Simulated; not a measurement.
## CH5BFN, SMILES BNCF: a ladder of methods at one geometry, step by step

Program: the DFT code, driven from Python.

At the Python prompt:
```pycon
>>> import warnings
>>> import dft as az
>>> warnings.simplefilter("ignore", az.DeckWarning)
>>> mol = (
...     az.Crystal.molecule()
...     .atom("B", (-0.4093, 1.0481, -0.6972))
...     .atom("N", (0.3401, 0.5072, 0.4541))
...     .atom("C", (0.0429, -0.9206, 0.5812))
...     .atom("F", (0.6213, -1.6127, -0.5081))
...     .atom("H", (-0.2883, 0.6895, -1.8279))
...     .atom("H", (-1.2256, 1.9847, -0.5147))
...     .atom("H", (1.3842, 0.6345, 0.2322))
...     .atom("H", (-0.9745, -1.0948, 0.7193))
...     .atom("H", (0.5977, -1.2822, 1.5439))
... )
>>> job = mol.calculation().basis(gaussian="cc-pVDZ")
>>> methods = ["mp2", "ccsd", "ccsd_t"]
>>> batch = az.Session.batch([job.correlation(m).input() for m in methods])
>>> reports = sorted(batch.plan().execute().molecular_reports, key=lambda each: each["member"])

>>> print(f"Hartree-Fock reference {reports[0]['reference_energy_ev'] / 27.211386246:.6f} Ha")
Hartree-Fock reference -219.326508 Ha
>>> best = reports[-1]["free_energy_ev"] - reports[-1]["reference_energy_ev"]
>>> for method, each in zip(methods, reports):
...     gained = each["free_energy_ev"] - each["reference_energy_ev"]
...     print(f"{method:8s} total {each['free_energy_ev'] / 27.211386246:.6f} Ha  correlation {gained:9.4f} eV  ({100 * gained / best:.1f} % of the last)")
...
mp2      total -219.906116 Ha  correlation  -15.7719 eV  (91.3 % of the last)
ccsd     total -219.946018 Ha  correlation  -16.8577 eV  (97.6 % of the last)
ccsd_t   total -219.961256 Ha  correlation  -17.2724 eV  (100.0 % of the last)
```

These settings explore the input space; basis and method may be short of convergence. The geometry is a force-field or estimated start, not a minimum of this method, and the basis set is short of its limit. A lower total doesn't mark the better method: functionals have no common bound, and MP2 and coupled cluster aren't variational. Inner cores stay frozen, so this is valence correlation.

(Lines on the test bed's own set-up are left out of the output.)

Timing: the run behind this (9 atoms in its input) needed 8.4 s of wall time on one thread of Intel Xeon Platinum 8488C (Sapphire Rapids). The host was shared with other jobs. The program was a development build.
